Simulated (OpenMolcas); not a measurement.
# Fe²⁺ among point charges: CASSCF levels and susceptibility

Aim: the splitting of the states of Fe²⁺ in the field of 6 point charges, its lowest levels with spin-orbit coupling and its magnetic susceptibility.

Method: state-averaged CASSCF, spin-orbit coupling by RASSI with atomic mean-field integrals. Code: OpenMolcas 26.06.

1 further run of the same task is left out (it didn't finish).

## (1) Starting point

- Species: Fe²⁺ (iron, Z = 26, 24 electrons)
- Basis: ANO-RCC-VTZP [6s5p3d2f1g], 59 functions
- Scalar Hamiltonian: DKH2, point nucleus
- Inactive shells: 1s 2s 2p 3s 3p
- Active space: 6 electrons in 5 orbitals (3d)
- Some configurations of this space: 3d⁶
- Orbitals: optimised for each spin and parity, averaged over all roots

Outer shells as boxes (Hund's rule):

3d6
```
3d [↑↓][↑ ][↑ ][↑ ][↑ ]
```

The ion sits among 6 point charges of -1.1 e arranged as an octahedron (Oh), 1.7 Å from the ion. The active orbitals were held to one l.

Each step is its own input file, run in one work folder so that later steps find the files of earlier ones. Labels, J, g values, rates, χT and fits are worked out afterwards by a script from the matrices that RASSI stores. The input lists half of the charges; inversion (Group=XYZ) makes the rest.

## (2) GATEWAY and SEWARD: basis and integrals

The input, a.inp:

```
&GATEWAY
Coord
1

Fe 0.0 0.0 0.0
Basis=ANO-RCC-VTZP
Group=XYZ
NoMove
AngMom=0.0 0.0 0.0
AMFI
XField
3 Angstrom 0
1.700000 0.000000 0.000000 -1.100000
0.000000 1.700000 0.000000 -1.100000
0.000000 0.000000 1.700000 -1.100000
&SEWARD
```

Command:

```
$ OMP_NUM_THREADS=1 MOLCAS_MEM=1689 MOLCAS_PROJECT=a pymolcas a.inp > a.log
```

Output:

```text
Basis set label: FE.ANO-RCC...6S5P3D2F1G.

      Electronic valence basis set:
      ------------------
      Associated Effective Charge  26.000000 au
      Associated Actual Charge     26.000000 au
      Nuclear Model: Point charge

      Shell  nPrim  nBasis  Cartesian Spherical Contaminant
         s      21       6        X
         p      15       5        X
         d      10       3                 X
         f       6       2                 X
         g       4       1                 X
                  Relativistic Douglas-Kroll-Hess integrals:
                    - DKH order of Hamiltonian: 2
                    - DKH order of Properties : 0
                  Atomic mean-field integrals
```

## (3) Reference wave functions, quintets of even parity, 5 roots

The input, a.inp:

```
&RASSCF
FileOrb=start.orb
Symmetry=1
Spin=5
nActEl=6 0 0
Inactive=3 6
Ras2=5 0
CIRoot=5 5 1
SDav=5
CIMx=300
Iter=120 100
PrWF=0.3
OrbListing=Nothing
MaxOrb=0
SupSym
1
15 4 5 6 7 8 12 13 14 15 16 17 18 19 20 21
0
>>> COPY $Project.JobIph JOB001
```

start.orb holds the contracted functions of the basis, ordered by shell, or the orbitals of the step before.

Output, cut to the lines that bear on the results:

```text
[...]
      Number of active orbitals                  5
[...]
      Spin quantum number                      2.0
[...]
      Active orbitals                            5   0
[...]
      Number of CSFs                             5
      Number of root(s) required                 5
[...]
      Convergence after 11 iterations
[...]
      Natural orbitals and occupation numbers for root  1
      sym 1:   1.000000   2.000000   1.000000   1.000000   1.000000
      Natural orbitals and occupation numbers for root  2
      sym 1:   1.000000   1.000000   1.000000   2.000000   1.000000
      Natural orbitals and occupation numbers for root  3
      sym 1:   2.000000   1.000000   1.000000   1.000000   1.000000
::    RASSCF root number  1 Total energy:  -1274.66114392
::    RASSCF root number  2 Total energy:  -1274.66114392
::    RASSCF root number  3 Total energy:  -1274.66114392
::    RASSCF root number  4 Total energy:  -1274.63013874
::    RASSCF root number  5 Total energy:  -1274.63013874
```

## (4) CASSCF: triplets of even parity, 45 roots

The input, a.inp:

```
&RASSCF
FileOrb=start.orb
Symmetry=1
Spin=3
nActEl=6 0 0
Inactive=3 6
Ras2=5 0
CIRoot=45 45 1
SDav=45
CIMx=300
Iter=120 100
PrWF=0.3
OrbListing=Nothing
MaxOrb=0
SupSym
1
15 4 5 6 7 8 12 13 14 15 16 17 18 19 20 21
0
>>> COPY $Project.JobIph JOB002
```

Command:

```
$ OMP_NUM_THREADS=1 MOLCAS_MEM=1689 MOLCAS_PROJECT=a pymolcas a.inp > a.log
```

Output, cut to the lines that bear on the results:

```text
[...]
      Number of active orbitals                  5
[...]
      Spin quantum number                      1.0
[...]
      Active orbitals                            5   0
[...]
      Number of CSFs                            45
      Number of root(s) required                45
[...]
      Convergence after  9 iterations
[...]
      Natural orbitals and occupation numbers for root  1
      sym 1:   1.892274   1.684170   0.803263   1.268005   0.352288
      Natural orbitals and occupation numbers for root  2
      sym 1:   1.317122   1.636127   0.401165   1.892886   0.752699
      Natural orbitals and occupation numbers for root  3
      sym 1:   1.893924   1.528684   0.519476   1.424808   0.633108
::    RASSCF root number  1 Total energy:  -1274.57369724
::    RASSCF root number  2 Total energy:  -1274.57369724
::    RASSCF root number  3 Total energy:  -1274.57369724
[...]
::    RASSCF root number 27 Total energy:  -1274.50692250
::    RASSCF root number 28 Total energy:  -1274.49753676
::    RASSCF root number 29 Total energy:  -1274.49753676
::    RASSCF root number 30 Total energy:  -1274.49753676
```

## (5) Reference wave functions, singlets of even parity, 50 roots

The input, a.inp:

```
&RASSCF
FileOrb=start.orb
Symmetry=1
Spin=1
nActEl=6 0 0
Inactive=3 6
Ras2=5 0
CIRoot=50 50 1
SDav=50
CIMx=300
Iter=120 100
PrWF=0.3
OrbListing=Nothing
MaxOrb=0
SupSym
1
15 4 5 6 7 8 12 13 14 15 16 17 18 19 20 21
0
>>> COPY $Project.JobIph JOB003
```

Output, cut to the lines that bear on the results:

```text
[...]
      Number of active orbitals                  5
[...]
      Spin quantum number                      0.0
[...]
      Active orbitals                            5   0
[...]
      Number of CSFs                            50
      Number of root(s) required                50
[...]
      Convergence after  9 iterations
[...]
      Natural orbitals and occupation numbers for root  1
      sym 1:   0.110355   1.926430   1.926430   1.926430   0.110355
      Natural orbitals and occupation numbers for root  2
      sym 1:   0.120572   1.925006   1.027105   1.950519   0.976798
      Natural orbitals and occupation numbers for root  3
      sym 1:   0.138535   1.046234   1.950260   1.906181   0.958789
::    RASSCF root number  1 Total energy:  -1274.54351172
::    RASSCF root number  2 Total energy:  -1274.52719112
::    RASSCF root number  3 Total energy:  -1274.52719112
[...]
::    RASSCF root number 27 Total energy:  -1274.43578196
::    RASSCF root number 28 Total energy:  -1274.43578196
::    RASSCF root number 29 Total energy:  -1274.42365518
::    RASSCF root number 30 Total energy:  -1274.41638232
```

## (6) State interaction with spin-orbit coupling

The input, a.inp:

```
&RASSI
NrOfJobIphs=3 5 45 50
1 2 3 4 5
1 2 3 4 5 6 7 8 9 10 11 12 13 14 15 16 17 18 19 20 21 22 23 24 25 26 27
28 29 30 31 32 33 34 35 36 37 38 39 40 41 42 43 44 45
1 2 3 4 5 6 7 8 9 10 11 12 13 14 15 16 17 18 19 20 21 22 23 24 25 26 27
28 29 30 31 32 33 34 35 36 37 38 39 40 41 42 43 44 45 46 47 48 49 50
IphNames
JOB001
JOB002
JOB003
EJob
SpinOrbit
DIPRint=1.0
SOCoupling=1000.0
Subsets=2
Property=9
'ANGMOM' 1 'ANGMOM' 2 'ANGMOM' 3 'MLTPL  1' 1 'MLTPL  1' 2 'MLTPL  1' 3
'AMFI' 1 'AMFI' 2 'AMFI' 3
SOProperty=3
'ANGMOM' 1 'ANGMOM' 2 'ANGMOM' 3
```

Output:

```text
SPIN-FREE ENERGIES:
  (Shifted by EMIN (a.u.) =      -1274.6611439152)

 SF State       Relative EMIN(au)   Rel lowest level(eV)    D:o, cm**(-1)      L_eff

     1             0.0000000000        0.0000000000              0.0000         2.0
     2             0.0000000000        0.0000000000              0.0000         2.0
     3             0.0000000000        0.0000000000              0.0000         2.0
     4             0.0310051786        0.8436938904           6804.8501         2.0
     5             0.0310051786        0.8436938904           6804.8501         2.0
     6             0.0874466713        2.3795451481          19192.3259         4.1
     7             0.0874466713        2.3795451481          19192.3259         4.1
     8             0.0874466713        2.3795451481          19192.3259         4.1
     9             0.0981218603        2.6700318400          21535.2591         4.6
    10             0.0981218603        2.6700318400          21535.2591         4.6
    11             0.0981218603        2.6700318400          21535.2591         4.6
    12             0.1066093192        2.9009873614          23398.0410         4.4
    13             0.1066093192        2.9009873614          23398.0410         4.4
    14             0.1066093192        2.9009873614          23398.0410         4.4
    15             0.1164868363        3.1697682955          25565.9055         4.7
    16             0.1164868363        3.1697682955          25565.9055         4.7
    51             0.1176321997        3.2009352218          25817.2837         4.9
    18             0.1214155759        3.3038861328          26647.6388         4.0
    19             0.1214155759        3.3038861328          26647.6388         4.0
    17             0.1214155759        3.3038861328          26647.6388         4.0
    21             0.1219714332        3.3190117794          26769.6353         2.8
    22             0.1219714332        3.3190117794          26769.6353         2.8
    20             0.1219714332        3.3190117794          26769.6353         2.8
    52             0.1339527904        3.6450411191          29399.2393         5.4
    53             0.1339527904        3.6450411191          29399.2393         5.4
    54             0.1339527904        3.6450411191          29399.2393         5.4
    23             0.1352277282        3.6797339423          29679.0558         3.0
    24             0.1362154019        3.7066099129          29895.8251         3.3
    25             0.1362154019        3.7066099129          29895.8251         3.3
    26             0.1362154019        3.7066099129          29895.8251         3.3
    27             0.1382594839        3.7622322191          30344.4493         4.1
    28             0.1382594839        3.7622322191          30344.4493         4.1
    29             0.1382594839        3.7622322191          30344.4493         4.1
    31             0.1446341720        3.9356963192          31743.5316         4.2
    30             0.1446341720        3.9356963192          31743.5316         4.2
    55             0.1502094585        4.0874075932          32967.1655         5.9
    56             0.1502094585        4.0874075932          32967.1655         5.9
    57             0.1502094585        4.0874075932          32967.1655         5.9
    32             0.1542214198        4.1965786214          33847.6893         4.0
    58             0.1598651722        4.3501529467          35086.3497         4.6
Eigenvalues of complex Hamiltonian:
   -----------------------------------
  (Shifted by EMIN (a.u.) =      -1274.6611439152)

 SO State       Relative EMIN(au)   Rel lowest level(eV)    D:o, cm**(-1)     J-value

     1            -0.0015333557        0.0000000000              0.0000         2.9
     2            -0.0015333557        0.0000000000              0.0000         3.2
     3            -0.0015333557        0.0000000000              0.0000         3.0
     4            -0.0006698043        0.0234984319            189.5276         2.5
     5            -0.0006698043        0.0234984319            189.5276         2.8
     6            -0.0006069604        0.0252085006            203.3203         2.4
     7            -0.0006069604        0.0252085006            203.3203         2.8
     8            -0.0006069604        0.0252085006            203.3203         2.8
     9             0.0005880656        0.0577268165            465.5982         2.1
    10             0.0007291209        0.0615651255            496.5562         1.9
    11             0.0007291209        0.0615651255            496.5562         2.0
    12             0.0007291209        0.0615651255            496.5562         1.9
    13             0.0008293646        0.0642928950            518.5572         1.6
    14             0.0008293646        0.0642928950            518.5572         2.0
    15             0.0008293646        0.0642928950            518.5572         2.0
    16             0.0309279797        0.8833179364           7124.4396         2.4
    17             0.0309522262        0.8839777174           7129.7611         2.3
    18             0.0309522262        0.8839777174           7129.7611         2.3
    19             0.0309522262        0.8839777174           7129.7611         2.3
    20             0.0309763562        0.8846343270           7135.0570         2.2
    21             0.0309763562        0.8846343270           7135.0570         2.3
    22             0.0310043703        0.8853966311           7141.2054         1.5
    23             0.0310043703        0.8853966311           7141.2054         2.5
    24             0.0310043703        0.8853966311           7141.2054         2.5
    25             0.0310321493        0.8861525348           7147.3022         2.2
    26             0.0864857083        2.3951207484          19317.9516         4.3
    27             0.0864857083        2.3951207484          19317.9516         3.0
    28             0.0866065788        2.3984098012          19344.4796         4.0
    29             0.0866065788        2.3984098011          19344.4796         2.9
    30             0.0866065788        2.3984098011          19344.4796         4.0
    31             0.0880263317        2.4370432482          19656.0794         3.1
    32             0.0880828275        2.4385805768          19668.4788         3.2
    33             0.0880828275        2.4385805768          19668.4788         3.5
    34             0.0880828275        2.4385805768          19668.4788         3.4
    35             0.0976945015        2.7001275486          21777.9974         4.4
    36             0.0978766947        2.7050852799          21817.9842         4.0
    37             0.0978766947        2.7050852799          21817.9842         4.3
    38             0.0978766947        2.7050852798          21817.9842         4.0
    39             0.0979175457        2.7061968923          21826.9499         3.4
    40             0.0979175457        2.7061968924          21826.9499         3.5
    41             0.0979175457        2.7061968923          21826.9499         3.6
Weights of the five most important spin-orbit-free states for each spin-orbit state.

 SO State  Total energy (au)           Spin-free states, spin, and weights
 -------------------------------------------------------------------------------------------------------
    1        -0.001533       1 2.0  0.3522    2 2.0  0.3395    3 2.0  0.3068    5 2.0  0.0006   23 1.0  0.0004
    2        -0.001533       3 2.0  0.3652    1 2.0  0.3174    2 2.0  0.3158    4 2.0  0.0007   23 1.0  0.0004
    3        -0.001533       2 2.0  0.3431    1 2.0  0.3289    3 2.0  0.3265    5 2.0  0.0005   23 1.0  0.0004
    4        -0.000670       3 2.0  0.6641    2 2.0  0.1661    1 2.0  0.1660    4 2.0  0.0014    5 2.0  0.0014
    5        -0.000670       1 2.0  0.4981    2 2.0  0.4981    4 2.0  0.0014    5 2.0  0.0014   26 1.0  0.0001
    6        -0.000607       3 2.0  0.7302    2 2.0  0.1337    1 2.0  0.1337    5 2.0  0.0017   24 1.0  0.0001
    7        -0.000607       2 2.0  0.6771    1 2.0  0.1867    3 2.0  0.1337    4 2.0  0.0013    5 2.0  0.0004
    8        -0.000607       1 2.0  0.6772    2 2.0  0.1867    3 2.0  0.1337    4 2.0  0.0013    5 2.0  0.0004
    9         0.000588       1 2.0  0.3308    3 2.0  0.3308    2 2.0  0.3308    4 2.0  0.0030    5 2.0  0.0030
   10         0.000729       3 2.0  0.3657    2 2.0  0.3188    1 2.0  0.3117    4 2.0  0.0020    5 2.0  0.0007
   11         0.000729       2 2.0  0.3657    1 2.0  0.3657    3 2.0  0.2648    5 2.0  0.0027    6 1.0  0.0003
   12         0.000729       3 2.0  0.3657    1 2.0  0.3188    2 2.0  0.3117    4 2.0  0.0020    5 2.0  0.0007
```

Time for these steps: 22 s (1 thread, shared host).

Spin-free states, with their symmetry labels:

| state | degeneracy | E (cm-1) | free-ion L (%) |
| --- | --- | --- | --- |
| 5T2 | 3 | 0 | D (100) |
| 5E | 2 | 6805 | D (100) |
| 3T1 | 3 | 19192 | H (62) |
| 3T2 | 3 | 21535 | H (78) |
| 3T1 | 3 | 23398 | H (65) |
| 3E | 2 | 25566 | H (75) |
| 1A1 | 1 | 25817 | G (48) |
| 3T2 | 3 | 26648 | G (74) |
| 3T1 | 3 | 26770 | P (59) |
| 1T1 | 3 | 29399 | I (66) |
| 3A2 | 1 | 29679 | F (100) |
| 3T2 | 3 | 29896 | F (72) |
| 3T1 | 3 | 30344 | H (39) |
| 3E | 2 | 31744 | G (72) |
| 1T2 | 3 | 32967 | I (96) |
| 3A1 | 1 | 33848 | G (100) |
| 1E | 2 | 35086 | G (71) |
| 1A1 | 1 | 35877 | I (49) |
| 3T1 | 3 | 35908 | G (46) |
| 1T2 | 3 | 37446 | I (71) |
| 1A2 | 1 | 37619 | I (98) |
| 1T1 | 3 | 37689 | G (65) |
| 3T2 | 3 | 37783 | D (92) |
| 1E | 2 | 40604 | I (66) |

With spin-orbit coupling:

```csv
E (cm-1),Degeneracy,Label,2S+1
0.0,3,T2,5
189.5,2,E,5
203.3,3,T1,5
465.6,1,A1,5
496.6,3,T1,5
518.6,3,T2,5
7124,1,A2,5
7130,3,T2,5
7135,2,E,5
7141,3,T1,5
7147,1,A1,5
19318,2,E,3
19344,3,T2,3
19656,1,A1,3
19668,3,T1,3
21778,1,A2,3
21818,3,T2,3
21827,3,T1,3
21894,2,E,3
23639,2,E,3
23668,3,T1,3
23670,3,T2,3
23766,1,A1,3
25813,3,T1,3
```

The table of states holds 24 of 43 computed; the rest, higher up, is left out.

Powder χT (cm³ K/mol): 3.19 at 2 K, 3.22 at 5 K, 3.28 at 10 K, 3.41 at 20 K, 3.76 at 50 K, 4.13 at 100 K, 4.24 at 150 K, 4.23 at 200 K, 4.19 at 250 K, 4.13 at 300 K.

Orbitals of the lowest block (energies include the constant potential of the surroundings):

| shell | space | energy (hartree) | mean occupation | ⟨r²⟩ (bohr²) |
| --- | --- | --- | --- | --- |
| 1s | inactive | -262.3181 | 2.000 | 0.00455 |
| 2s | inactive | -31.0728 | 2.000 | 0.0831 |
| 2p | inactive | -26.1443 | 6.000 | 0.0677 |
| 3s | inactive | -2.8845 | 2.000 | 0.759 |
| 3p | inactive | -1.3988 | 6.000 | 0.871 |
| 3d | RAS2 |  | 6.000 | 1.49 |

## (7) Summary of results

| quantity | value |
| --- | --- |
| method | CASSCF |
| spin-free ground state | 5T2, 3-fold in its orbital part |
| first state of the same spin within the active space | 5E at 6800 cm⁻¹ |
| lowest level | 3-fold T2 |
| next level | 189.5 cm⁻¹ |
| χT at 300 K | 4.13 cm³ K/mol |
| effective moment at 300 K | 5.75 μB |

In words: The spin-free ground state (5T2) comes to 100 % from free-ion D terms and keeps the highest spin of the shell. χT at 300 K is 4.13, against 3.01 cm³ K/mol for the spin alone, so orbital moment adds to it. An active space of the d shell alone favours high spin; real ions in strong fields can be low spin. The field of point charges can differ much from that of real complexes. With metal d orbitals alone active, the gaps between spin states are rough; where two lie within a few thousand cm-1, their order is open. Point charges carry no covalency, so the field is a model and not that of real ligands.

Time and hardware: the OpenMolcas run behind this took 22 s of wall time on one thread (processor not recorded).
